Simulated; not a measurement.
# NaScSe2 (I-III-VI2 or I-V-VI2 ordering on rocksalt lattice): testing the settings of optics runs

Aim: run 2 optics inputs for NaScSe2 (I-III-VI2 or I-V-VI2 ordering on rocksalt lattice) as typed, and read from each log whether it ends well.

Computed with an electronic-structure code (plane waves, PAW; the settings change from run to run, as each input shows, unless a step's input says otherwise).

2 further runs of the same task are left out: 2 that didn't finish. Runs told in other sessions of the task aren't counted.

## Step 1: The system as given

Symmetry: R-3m, No. 166, trigonal system. The conventional cell has a = 3.927 Å, b = 3.927 Å, c = 20.638 Å, α = 90.00°, β = 90.00°, γ = 120.00°. Na (site symmetry -3m) has 6 Se at 2.98 Å in its first shell of neighbours. Sc (site symmetry -3m) has 6 Se at 2.72 Å in its first shell of neighbours. Se (site symmetry 3m) has 3 Sc at 2.72 Å and 3 Na at 2.98 Å in its first shell of neighbours.

Structure file:

```xyz
4
Lattice="1.9633 1.1335 6.8793 -1.9633 1.1335 6.8793 0.0000 -2.2671 6.8793" Properties=species:S:1:pos:R:3 pbc="T T T"
Na    1.9633    1.1335    6.8793
Sc    0.0000    0.0000   10.3190
Se    0.0000    0.0000    4.9506
Se    0.0000    0.0000   15.6874
```

The cell was relaxed beforehand with r2SCAN; those runs aren't shown.

For scale, an earlier run with the standard settings (PBE, 6×6×6, gaussian width 0.1 eV, scissors 0 eV) gave ε∞ 8.60 (xx, yy), 6.90 (zz); tallest peak of ε₂: 13.1 at 2.65 eV.

## Step 2: Try 1

The input, input.yaml:

```yaml
crystal:
  lattice:
    - [1.9633333142, 1.1335310174, 6.8793179346]
    - [-1.9633333142, 1.1335310174, 6.8793179346]
    - [0.0, -2.2670620349, 6.8793179346]
  atoms:
    - { symbol: Na, position: [1.0, 0.0, 0.0] }
    - { symbol: Sc, position: [0.5, 0.5, 0.5] }
    - { symbol: Se, position: [0.2398782091, 0.2398782091, 0.2398782091] }
    - { symbol: Se, position: [0.7601217909, 0.7601217909, 0.7601217909] }
kpoints:
  mp_grid: { grid: [8, 8, 8] }
hamiltonian:
  xc: pbesol
scf:
  occupations: { method: fixed }
output:
  optics:
    e_range: [0, 15]
    de: 0.1
    sigma: 0.4
    scissors: 2.5
    scheme: fermi_dirac
    bands: scf
```

On the command line:

```
$ dft run input.yaml --threads 4 --pin off --max-ram 3686MiB --backend cpu --events-out ev --progress --plain --runs-dir out
```

Output:

```text
Warning: RAYON_NUM_THREADS=4 ignored (pool sized by the plan → 4); use --threads N
basis.fft_grid_basis auto: the FFT boxes are laid along the combinations [[1, 0, -1], [0, 1, -1], [0, 0, 1]] of the cell's own vectors, 3.927, 3.927 and 7.243 Å long. The dense box has 27×27×50 points. Along the cell's own vectors, as sized, it would have 50×50×50, 3.43 times as many. Of the 12 symmetry operations that the crystal satisfies within crystal.symmetry.tolerance (time reversal apart; of a slab, those that keep its plane) the dense box along the cell's own vectors carries 12, and the one as laid loses 8 of those. basis.fft_grid_basis: typed keeps the cell's own vectors: state it where this run's energies or levels are differenced outside the engine with another run's, or held beside a run that keeps those vectors.
Engine: dft, aarch64-unknown-linux-gnu
Pseudopotentials: kind: paw
Pseudopotential: Na, paw, valence charge 9, recommended cutoff 420 eV (normal), Na.paw
Pseudopotential: Sc, paw, valence charge 11, recommended cutoff 420 eV (normal), Sc.paw
Pseudopotential: Se, paw, valence charge 16, recommended cutoff 420 eV (normal), Se.paw
Functional definition: PBEsol
  exchange = pbesol_x
  correlation = pbesol_c
Crystal: 4 atoms, lattice volume = 91.859 Å³
Basis set: ecut = 420 eV, 1793 PW (Γ), FFT grids on a1−a3, a2−a3, a3
Bands: 32, of which v1, the nominal top of the filled ones, is band 26 counted from 1 (25 counted from 0)
Symmetry: 12 space group operations
Space group: R-3m (ITA 166), of the structure as read, at distance tolerance 4.5e-5 Å
k-points: 65 of 512
Non-local potential: Na, projectors of the file, l = 0: 3, l = 1: 2, l = 2: 1
Non-local potential: Sc, projectors of the file, l = 0: 3, l = 1: 2, l = 2: 3, l = 3: 1
Non-local potential: Se, projectors of the file, l = 0: 2, l = 1: 2, l = 2: 3, l = 3: 1
PAW form: soft (Blöchl's): semilocal exchange-correlation on the pseudo side does not see the compensation charge
PAW frozen core: Na, regenerated for the run's functional, and the local potential with it (the file was generated under x = pbe(κ = 0.804, μ = 0.2195149727645171), c = pbe(β = 0.06672455060314922))
PAW frozen core: Sc, regenerated for the run's functional, and the local potential with it (the file was generated under x = pbe(κ = 0.804, μ = 0.2195149727645171), c = pbe(β = 0.06672455060314922))
PAW frozen core: Se, regenerated for the run's functional, and the local potential with it (the file was generated under x = pbe(κ = 0.804, μ = 0.2195149727645171), c = pbe(β = 0.06672455060314922))
PAW one-centre angular grid: Na, 110 points (default); XC on 64 Gauss nodes
PAW one-centre angular grid: Sc, 590 points (default); XC on 64 Gauss nodes
PAW one-centre angular grid: Se, 590 points (default); XC on 64 Gauss nodes
Initial density: superposition of atomic densities (neutral atoms: chi_scale 0, normalization atom), corrected by the library's trained network
Initial wavefunctions: pseudopotential atomic-orbital guess
Functional: x = pbesol(κ = 0.804, μ = 0.12345679012345678), c = pbesol(β = 0.046)
SCF iter   1: F=—  HF=-14442.023217 eV  |F-HF|=—  |Δ(HF+E_count)|=         —  Δρ=2.76e-3  dr2=7.15e-3  ethr=1.77e-3  ⟨swp⟩=4.0  Hψ=7162  notcnv=0  defer=124
preconditioner: auto → Resta (q_TF=auto, 2.481 Å⁻¹)  ε∞=4.9  [insulator: Δε(μ)=1.200 eV  Ē_g=7.868 eV  n_scr=28 (ndim 8)  ℏωp=15.5 eV  f_vac=0.048  ε∞_Penn≈4.9]
SCF iter   2: F=—  HF=-14442.020452 eV  |F-HF|=—  |Δ(HF+E_count)|=   2.77e-3  Δρ=1.34e-3  dr2=1.79e-3  ethr=1.37e-5  ⟨swp⟩=2.0  Hψ=4376  notcnv=0  defer=259
SCF iter   3: F=—  HF=-14442.020269 eV  |F-HF|=—  |Δ(HF+E_count)|=   1.83e-4  Δρ=4.40e-4  dr2=2.19e-4  ethr=3.44e-6  ⟨swp⟩=2.0  Hψ=3051  notcnv=0  defer=259
SCF iter   4: F=—  HF=-14442.020298 eV  |F-HF|=—  |Δ(HF+E_count)|=   2.86e-5  Δρ=1.50e-4  dr2=3.39e-5  ethr=4.21e-7  ⟨swp⟩=2.0  Hψ=2640  notcnv=0  defer=249
SCF iter   5: F=—  HF=-14442.020298 eV  |F-HF|=—  |Δ(HF+E_count)|=   4.37e-8  Δρ=5.02e-5  dr2=1.86e-6  ethr=6.52e-8  ⟨swp⟩=2.0  Hψ=2865  notcnv=0  defer=70
SCF iter   6: F=—  HF=-14442.020302 eV  |F-HF|=—  |Δ(HF+E_count)|=   3.63e-6  Δρ=1.05e-5  dr2=9.83e-8  ethr=3.57e-9  ⟨swp⟩=3.0  Hψ=3537  notcnv=0  defer=70
SCF iter   7: F=—  HF=-14442.020302 eV  |F-HF|=—  |Δ(HF+E_count)|=   1.06e-7  Δρ=3.57e-6  dr2=8.97e-9  ethr=1.89e-10  ⟨swp⟩=2.0  Hψ=3700  notcnv=0  defer=70
SCF iter   8: F=—  HF=-14442.020302 eV  |F-HF|=—  |Δ(HF+E_count)|=   7.20e-9  Δρ=1.07e-6  dr2=9.36e-10  ethr=1.72e-11  ⟨swp⟩=2.0  Hψ=3700  notcnv=0  defer=70
SCF iter   9: F=—  HF=-14442.020302 eV  |F-HF|=—  |Δ(HF+E_count)|=  9.97e-10  Δρ=2.35e-7  dr2=6.61e-11  ethr=1.80e-12  ⟨swp⟩=2.0  Hψ=2725  notcnv=0  defer=70
SCF iter  10: F=-14442.020302 eV  HF=-14442.020302 eV  |F-HF|=5.46e-12  |Δ(HF+E_count)|=  4.73e-11  Δρ=7.32e-8  dr2=8.73e-12  ethr=1.00e-12  ⟨swp⟩=8.0  Hψ=7045  notcnv=0
SCF 1 converged in 10 iterations: F = -14442.020302 eV  dr2 = 8.73e-12
Optics k sum: 0 of 65 k-points
[...]
NSCF: frozen V_eff on 1 k-points
NSCF: frozen V_eff on 1 k-points
NSCF: frozen V_eff on 1 k-points
SCF converged after 10 iterations
Free energy (F): -14442.020302 eV
Harris-Foulkes:  -14442.020302 eV  (|F-HF|=5.46e-12)
Internal energy: -14442.020302 eV  (E = F + TS)
E sigma→0 (E₀):  -14442.020302 eV
Fermi energy:    7.121375 eV
--- Per-component energies (eV) ---
  E_band       = -1138.188454
  E_kinetic    = 621.360584
  E_local      = -7064.012116  (includes V_loc(G=0)·N_el)
  E_nonlocal   = -989.736047
  E_hartree    = 3193.871678
  E_xc         = -351.035535
  E_vxc        = -377.874271  (∫ρ·V_xc dr)
  E_paw        = -4919.062207  (= ΣΔE_a)
  E_vpaw       = 284.331216  (= ΣTr[D̂ρ^β])
  E_aug_tail   = -0.001234  (compensation charges beyond the density's cutoff)
  E_ewald      = -4935.606045
  E_core_change = 2.200620  (= ΣΔE_core)
  E_smearing   = -0.000000  (= −TS)
  E_closure    = 0.000000  (closes the sum)
  Σ components = -14442.020302   (vs F -14442.020302, Δ=0.00e0)
--- Band table (eV; the first three rows and the last of 65) ---
  k-point 0: bands = ["-43.7920", "-42.2063", "-39.3251", "-39.3251", "-39.3250", "-39.3250", "-39.3192", "-39.3192", "-39.3189", "-39.3189", "-39.3188", "-39.3187", "-20.9174", "-20.8754", "-20.8754", "-15.8783", "-15.8759", "-15.8759", "-5.4953", "-4.6244", "3.0479", "5.3800", "5.3800", "6.7111", "7.1214", "7.1214", "9.0201", "9.0201", "9.2486", "10.4439", "11.0744", "11.0744"]
  k-point 1: bands = ["-43.7919", "-42.2058", "-39.3251", "-39.3251", "-39.3250", "-39.3250", "-39.3192", "-39.3192", "-39.3189", "-39.3189", "-39.3188", "-39.3187", "-20.9153", "-20.8847", "-20.8774", "-15.8789", "-15.8775", "-15.8766", "-5.3875", "-4.6044", "3.2237", "4.9988", "5.3993", "6.2097", "6.7856", "6.8277", "9.0180", "9.3012", "9.3834", "10.5012", "10.9763", "11.2848"]
  k-point 2: bands = ["-43.7917", "-42.2047", "-39.3251", "-39.3251", "-39.3249", "-39.3246", "-39.3192", "-39.3191", "-39.3190", "-39.3188", "-39.3187", "-39.3186", "-20.9109", "-20.9063", "-20.8823", "-15.8862", "-15.8782", "-15.8757", "-5.1081", "-4.5556", "3.6760", "4.4002", "4.8506", "5.4298", "6.3477", "6.4515", "8.8391", "9.6775", "9.7173", "10.4248", "10.9143", "12.5201"]
  k-point 64: bands = ["-43.7920", "-42.2063", "-39.3251", "-39.3251", "-39.3250", "-39.3250", "-39.3192", "-39.3192", "-39.3189", "-39.3189", "-39.3188", "-39.3188", "-20.9174", "-20.8754", "-20.8754", "-15.8785", "-15.8759", "-15.8759", "-5.3727", "-4.7921", "3.9102", "5.0797", "5.4221", "5.4221", "7.0176", "7.0176", "9.0301", "9.0301", "9.3847", "11.1779", "11.1779", "11.9809"]
```

Wall time 61 s (4 threads of Arm Neoverse V2, shared host); peak memory 0.81 GiB.

From the head of optics.tsv:

```
# eps_inf(xx yy zz) = 4.864500 4.864500 4.039420
# eps_inf_bands = summed_by_request
# eps_inf_summed_bands(xx yy zz) = 4.864500 4.864500 4.039420
# eps2_relative_error = 0.0024
# eps_inf_relative_error = 0.0037
# f_sum_n_eff(xx yy zz) = 10.745199 10.745199 10.867344 of n_electrons = 52.000000
# n_bands = 32
# valid_up_to_ev = 2.452998
# least_direct_gap_ev = 1.898766e0 at k(fractional) = 0.000000 0.000000 0.000000, k_point = 0, channel = 0, bands = 25 26 (counted from 0)
```

The dielectric function from optics.tsv (yy equals xx), cut at 2.4 eV, above which the bands summed leave lines out:

```tsv
E (eV)	ε₂ xx	ε₂ zz	ε₁ xx	ε₁ zz
0.00	0.00	0.00	4.86	4.04
0.10	0.00	0.00	4.87	4.04
0.20	0.00	0.00	4.87	4.04
0.30	0.00	0.00	4.88	4.05
0.40	0.00	0.00	4.88	4.05
0.50	0.00	0.00	4.89	4.06
0.60	0.00	0.00	4.91	4.07
0.70	0.00	0.00	4.92	4.07
0.80	0.00	0.00	4.94	4.09
0.90	0.00	0.00	4.96	4.10
1.00	0.00	0.00	4.99	4.11
1.10	0.00	0.00	5.01	4.13
1.20	0.00	0.00	5.04	4.15
1.30	0.00	0.00	5.08	4.17
1.40	0.00	0.00	5.11	4.19
1.50	0.01	0.00	5.15	4.21
1.60	0.01	0.00	5.20	4.24
1.70	0.01	0.00	5.25	4.26
1.80	0.01	0.00	5.30	4.29
1.90	0.01	0.00	5.36	4.33
2.00	0.02	0.00	5.42	4.36
2.10	0.02	0.01	5.50	4.40
2.20	0.03	0.01	5.57	4.44
2.30	0.04	0.01	5.66	4.49
2.40	0.05	0.01	5.75	4.54
```

## Step 3: Try 2

input.yaml, as its differences from that of step 2:

```diff
@@ -11,5 +11,5 @@
 kpoints:
-  mp_grid: { grid: [8, 8, 8] }
+  mp_grid: { grid: [6, 6, 6] }
 hamiltonian:
-  xc: pbesol
+  xc: pbe
 scf:
@@ -19,6 +19,10 @@
     e_range: [0, 15]
-    de: 0.1
-    sigma: 0.4
+    de: 0.2
+    sigma: 0.03
     scissors: 2.5
     scheme: fermi_dirac
-    bands: scf
+    bands: { spectra_wanted_up_to: 15 }
+  write_density: true
+  write_potential: true
+  elf: true
+  volumetric_format: npy
```

On the command line:

```
$ dft run input.yaml --threads 4 --pin off --max-ram 3686MiB --backend cpu --events-out ev --progress --plain --runs-dir out
```

Output:

```text
Warning: RAYON_NUM_THREADS=4 ignored (pool sized by the plan → 4); use --threads N
basis.fft_grid_basis auto: the FFT boxes are laid along the combinations [[1, -1, 0], [0, 1, 0], [0, -1, 1]] of the cell's own vectors, 3.927, 7.243 and 3.927 Å long. The dense box has 27×50×27 points. Along the cell's own vectors, as sized, it would have 50×50×50, 3.43 times as many. Of the 12 symmetry operations that the crystal satisfies within crystal.symmetry.tolerance (time reversal apart; of a slab, those that keep its plane) the dense box along the cell's own vectors carries 12, and the one as laid loses 8 of those. basis.fft_grid_basis: typed keeps the cell's own vectors: state it where this run's energies or levels are differenced outside the engine with another run's, or held beside a run that keeps those vectors. Those combinations have planes normal to reciprocal vector 3, as the cell's own vectors have. Each planar average written beside output.write_density, output.write_potential has a row for each plane of the box: 27. The volumetric files lie along those combinations, not along the cell's own vectors: a cube or XSF file states them, and fields.json those of NumPy files.
Engine: dft, aarch64-unknown-linux-gnu
Pseudopotentials: kind: paw
Pseudopotential: Na, paw, valence charge 9, recommended cutoff 420 eV (normal), Na.paw
Pseudopotential: Sc, paw, valence charge 11, recommended cutoff 420 eV (normal), Sc.paw
Pseudopotential: Se, paw, valence charge 16, recommended cutoff 420 eV (normal), Se.paw
Functional definition: PBE
  parameter kappa = 0.804
  parameter beta = 0.06672455060314922
  exchange = pbe_x(kappa = kappa, mu = beta*pi^2/3)
  correlation = pbe_c(beta = beta)
Crystal: 4 atoms, lattice volume = 91.859 Å³
Basis set: ecut = 420 eV, 1793 PW (Γ), FFT grids on a1−a2, a2, −a2+a3
Bands: 32, of which v1, the nominal top of the filled ones, is band 26 counted from 1 (25 counted from 0)
Symmetry: 12 space group operations
Space group: R-3m (ITA 166), of the structure as read, at distance tolerance 4.5e-5 Å
k-points: 32 of 216
Non-local potential: Na, projectors of the file, l = 0: 3, l = 1: 2, l = 2: 1
Non-local potential: Sc, projectors of the file, l = 0: 3, l = 1: 2, l = 2: 3, l = 3: 1
Non-local potential: Se, projectors of the file, l = 0: 2, l = 1: 2, l = 2: 3, l = 3: 1
PAW form: soft (Blöchl's): semilocal exchange-correlation on the pseudo side does not see the compensation charge
PAW one-centre angular grid: Na, 110 points (default); XC on 64 Gauss nodes
PAW one-centre angular grid: Sc, 590 points (default); XC on 64 Gauss nodes
PAW one-centre angular grid: Se, 590 points (default); XC on 64 Gauss nodes
Initial density: superposition of atomic densities (neutral atoms: chi_scale 0, normalization atom), corrected by the library's trained network
Initial wavefunctions: pseudopotential atomic-orbital guess
Functional: x = pbe(κ = 0.804, μ = 0.2195149727645171), c = pbe(β = 0.06672455060314922)
SCF iter   1: F=—  HF=-14566.737480 eV  |F-HF|=—  |Δ(HF+E_count)|=         —  Δρ=5.94e-4  dr2=2.50e-4  ethr=1.77e-3  ⟨swp⟩=4.0  Hψ=3518  notcnv=0  defer=65
preconditioner: auto → Resta (q_TF=auto, 2.481 Å⁻¹)  ε∞=4.9  [insulator: Δε(μ)=1.271 eV  Ē_g=7.875 eV  n_scr=28 (ndim 8)  ℏωp=15.5 eV  f_vac=0.048  ε∞_Penn≈4.9]
SCF iter   2: F=—  HF=-14566.737233 eV  |F-HF|=—  |Δ(HF+E_count)|=   2.47e-4  Δρ=3.25e-4  dr2=7.51e-5  ethr=4.80e-7  ⟨swp⟩=2.0  Hψ=2172  notcnv=0  defer=122
SCF iter   3: F=—  HF=-14566.737326 eV  |F-HF|=—  |Δ(HF+E_count)|=   9.36e-5  Δρ=1.26e-4  dr2=1.08e-5  ethr=1.44e-7  ⟨swp⟩=2.0  Hψ=1757  notcnv=0  defer=60
SCF iter   4: F=—  HF=-14566.737333 eV  |F-HF|=—  |Δ(HF+E_count)|=   7.24e-6  Δρ=4.90e-5  dr2=2.00e-6  ethr=2.08e-8  ⟨swp⟩=2.0  Hψ=1757  notcnv=0  defer=35
SCF iter   5: F=—  HF=-14566.737332 eV  |F-HF|=—  |Δ(HF+E_count)|=   9.91e-7  Δρ=1.88e-5  dr2=4.21e-7  ethr=3.84e-9  ⟨swp⟩=2.0  Hψ=1757  notcnv=0  defer=35
SCF iter   6: F=—  HF=-14566.737332 eV  |F-HF|=—  |Δ(HF+E_count)|=   1.28e-7  Δρ=6.10e-6  dr2=4.66e-8  ethr=8.10e-10  ⟨swp⟩=2.0  Hψ=1437  notcnv=0  defer=35
SCF iter   7: F=—  HF=-14566.737332 eV  |F-HF|=—  |Δ(HF+E_count)|=   9.56e-9  Δρ=1.41e-6  dr2=2.66e-9  ethr=8.96e-11  ⟨swp⟩=2.0  Hψ=1757  notcnv=0  defer=35
SCF iter   8: F=—  HF=-14566.737332 eV  |F-HF|=—  |Δ(HF+E_count)|=   2.00e-9  Δρ=4.42e-7  dr2=1.91e-10  ethr=5.12e-12  ⟨swp⟩=2.0  Hψ=1821  notcnv=0  defer=35
SCF iter   9: F=—  HF=-14566.737332 eV  |F-HF|=—  |Δ(HF+E_count)|=  6.55e-11  Δρ=1.87e-7  dr2=2.29e-11  ethr=1.00e-12  ⟨swp⟩=2.0  Hψ=1749  notcnv=0  defer=35
SCF iter  10: F=-14566.737332 eV  HF=-14566.737332 eV  |F-HF|=0.00e0  |Δ(HF+E_count)|=  7.28e-12  Δρ=2.94e-8  dr2=9.46e-13  ethr=1.00e-12  ⟨swp⟩=8.0  Hψ=3353  notcnv=0
SCF 1 converged in 10 iterations: F = -14566.737332 eV  dr2 = 9.46e-13
NSCF: frozen V_eff on 32 k-points
Optics k sum: 0 of 32 k-points
[...]
NSCF: frozen V_eff on 1 k-points
NSCF: frozen V_eff on 1 k-points
NSCF: frozen V_eff on 1 k-points
output.optics: what the bands over the 53 summed would add to eps1, eps2 and the energy-loss function is held between a lower and an upper bound (6 Lanczos steps). eps1, eps2 and their loss function (loss_summed_bands) are given on every row as the summed bands alone make them. Along an axis, on a row where the two bounds hold the loss function to about 1 % of the greater of itself and 0.5 % of |1/eps|, its cell (loss_completed) is given, with the completed eps1 and eps2 that it is formed of (a cell that is left empty reads nan in the table and null in the record). The two bounds hold it so along every axis on all 76 rows up to 15.000 eV. The run works to bound the rows up to 15.000 eV and no higher ones: a peak of the loss function over that energy may be left empty with no warning. To have the run work for it, set output.optics.bands.spectra_wanted_up_to to a higher energy. perfect_screening_sum, loss_f_sum_n_eff and, beside carriers, perfect_screening_limit are those of loss_summed_bands: over the bounded function the two sums would run over rows that are not all bounded, and lack what the bands left out lay past the top of the energy grid. Bounded is said of the bands left out alone, which are those that the basis at basis.ecutwfc holds: it says nothing of that cutoff, of the k-point mesh, of what the sum inside its cells errs by (eps2_relative_error), of the factors of all_electron_strengths, nor of how far the SCF is converged. The bands left out are taken at the k-points, and what their mean over the points' cells stands off that by is in neither bound: the run's estimate of it, which the test of a row counts in, is 0.02 % of |eps| at the most among the values given; where the mean stood off by over 0.5 % the points' spread read 0.1 to 3 times that
SCF converged after 10 iterations
Free energy (F): -14566.737332 eV
Harris-Foulkes:  -14566.737332 eV  (|F-HF|=0.00e0)
Internal energy: -14566.737332 eV  (E = F + TS)
E sigma→0 (E₀):  -14566.737332 eV
Fermi energy:    7.222130 eV
--- Per-component energies (eV) ---
  E_band       = -1134.133875
  E_kinetic    = 622.232158
  E_local      = -7058.508990  (includes V_loc(G=0)·N_el)
  E_nonlocal   = -997.755493
  E_hartree    = 3197.030789
  E_xc         = -355.028132
  E_vxc        = -379.967468  (∫ρ·V_xc dr)
  E_paw        = -5039.100388  (= ΣΔE_a)
  E_vpaw       = 285.805560  (= ΣTr[D̂ρ^β])
  E_aug_tail   = -0.001231  (compensation charges beyond the density's cutoff)
  E_ewald      = -4935.606045
  E_smearing   = -0.000000  (= −TS)
  E_closure    = -0.000000  (closes the sum)
  Σ components = -14566.737332   (vs F -14566.737332, Δ=0.00e0)
--- Band table (eV; the first three rows and the last of 32) ---
  k-point 0: bands = ["-44.0464", "-42.3300", "-39.1504", "-39.1504", "-39.1503", "-39.1503", "-39.1446", "-39.1446", "-39.1444", "-39.1443", "-39.1443", "-39.1443", "-20.9453", "-20.9028", "-20.9028", "-15.9647", "-15.9639", "-15.9639", "-5.3663", "-4.5032", "3.1953", "5.4910", "5.4910", "6.8175", "7.2221", "7.2221", "9.1527", "9.1527", "9.3860", "10.6873", "11.1639", "11.1639"]
  k-point 1: bands = ["-44.0462", "-42.3292", "-39.1504", "-39.1504", "-39.1503", "-39.1502", "-39.1446", "-39.1445", "-39.1444", "-39.1443", "-39.1442", "-39.1442", "-20.9419", "-20.9181", "-20.9062", "-15.9689", "-15.9650", "-15.9635", "-5.1814", "-4.4690", "3.4983", "4.9172", "5.5210", "5.8656", "6.7718", "6.8449", "9.1083", "9.5720", "9.6134", "10.5337", "11.0249", "11.9326"]
  k-point 2: bands = ["-44.0459", "-42.3276", "-39.1504", "-39.1504", "-39.1502", "-39.1497", "-39.1446", "-39.1444", "-39.1443", "-39.1442", "-39.1441", "-39.1441", "-20.9488", "-20.9346", "-20.9128", "-15.9787", "-15.9673", "-15.9611", "-4.7632", "-4.4042", "3.9075", "4.3285", "4.4791", "5.5387", "6.1257", "6.2259", "8.8705", "9.9184", "10.0790", "10.6912", "11.0628", "12.8789"]
  k-point 31: bands = ["-44.0464", "-42.3300", "-39.1504", "-39.1504", "-39.1503", "-39.1503", "-39.1446", "-39.1446", "-39.1444", "-39.1443", "-39.1443", "-39.1443", "-20.9453", "-20.9029", "-20.9029", "-15.9649", "-15.9639", "-15.9639", "-5.2450", "-4.6688", "4.0489", "5.2184", "5.5326", "5.5326", "7.1202", "7.1202", "9.1618", "9.1618", "9.5294", "11.2652", "11.2652", "12.2118"]
```

Run time: 38 s. Hardware: 4 threads of Arm Neoverse V2, shared host; peak memory 1.1 GiB.

optics.tsv begins:

```
# eps_inf(xx yy zz) = 5.750804 5.750804 4.956559
# eps_inf_bands = all
# eps_inf_summed_bands(xx yy zz) = 5.701440 5.701440 4.906753
# eps_inf_completed(xx yy zz) = 5.750804 5.750804 4.956559
# eps2_relative_error = 0.0024
# eps_inf_relative_error = 0.0040
# f_sum_n_eff(xx yy zz) = 21.069011 21.069011 21.059913 of n_electrons = 52.000000
# n_bands = 53
# n_bands_set_by = photon_energy
# valid_up_to_ev = 21.046425
# least_direct_gap_ev = 1.930539e0 at k(fractional) = 0.000000 0.000000 0.000000, k_point = 0, channel = 0, bands = 25 26 (counted from 0)
```

The dielectric function from optics.tsv (yy equals xx), one row in 4 (narrow peaks fall between the rows):

```csv
E (eV),ε₂ xx,ε₂ zz,ε₁ xx,ε₁ zz
3.80,0.00,0.00,8.64,6.48
4.60,5.36,0.06,14.79,8.60
5.40,7.34,5.33,0.49,6.77
6.20,7.57,4.75,9.25,8.49
7.00,10.11,8.79,0.38,1.64
7.80,7.06,6.63,-0.92,1.64
8.60,3.61,5.12,-1.58,1.46
9.40,4.14,6.80,1.82,1.79
10.20,4.11,4.22,0.08,-3.38
11.00,5.02,3.22,-0.11,-0.86
11.80,3.49,2.77,-1.57,-1.09
12.60,2.82,3.23,-1.42,-0.87
13.40,2.35,2.65,-1.57,-0.98
14.20,1.53,2.09,-1.50,-1.60
15.00,1.03,0.92,-1.30,-1.40
```

Tallest peaks of ε₂ (mean of the periodic axes): 12.7 at 5.20 eV, 11.1 at 6.80 eV, 8.7 at 7.60 eV.

## Step 4: How the runs ended

| try | settings | ended | result | time |
| --- | --- | --- | --- | --- |
| 1 | PBEsol, 8×8×8, fermi-dirac width 0.4 eV, scissors 2.5 eV | converged | ε∞ 4.86 (xx, yy), 4.04 (zz); tallest peak of ε₂: not reached: the spectrum is complete only to 2.4 eV | 61 s |
| 2 | PBE, 6×6×6, fermi-dirac width 0.03 eV, scissors 2.5 eV | converged | ε∞ 5.75 (xx, yy), 4.96 (zz); tallest peak of ε₂: 12.7 at 5.20 eV (peaks narrower than the grid or mesh resolves) | 38 s |

In words: 2 converged. Among the runs without a faulty setting ε∞ spans 4.59 (PBEsol, scissors 2.5 eV) to 5.49 (PBE, scissors 2.5 eV); meshes, bands summed and other settings differ too, as the inputs show. These numbers test the settings; they aren't properties of the solid.
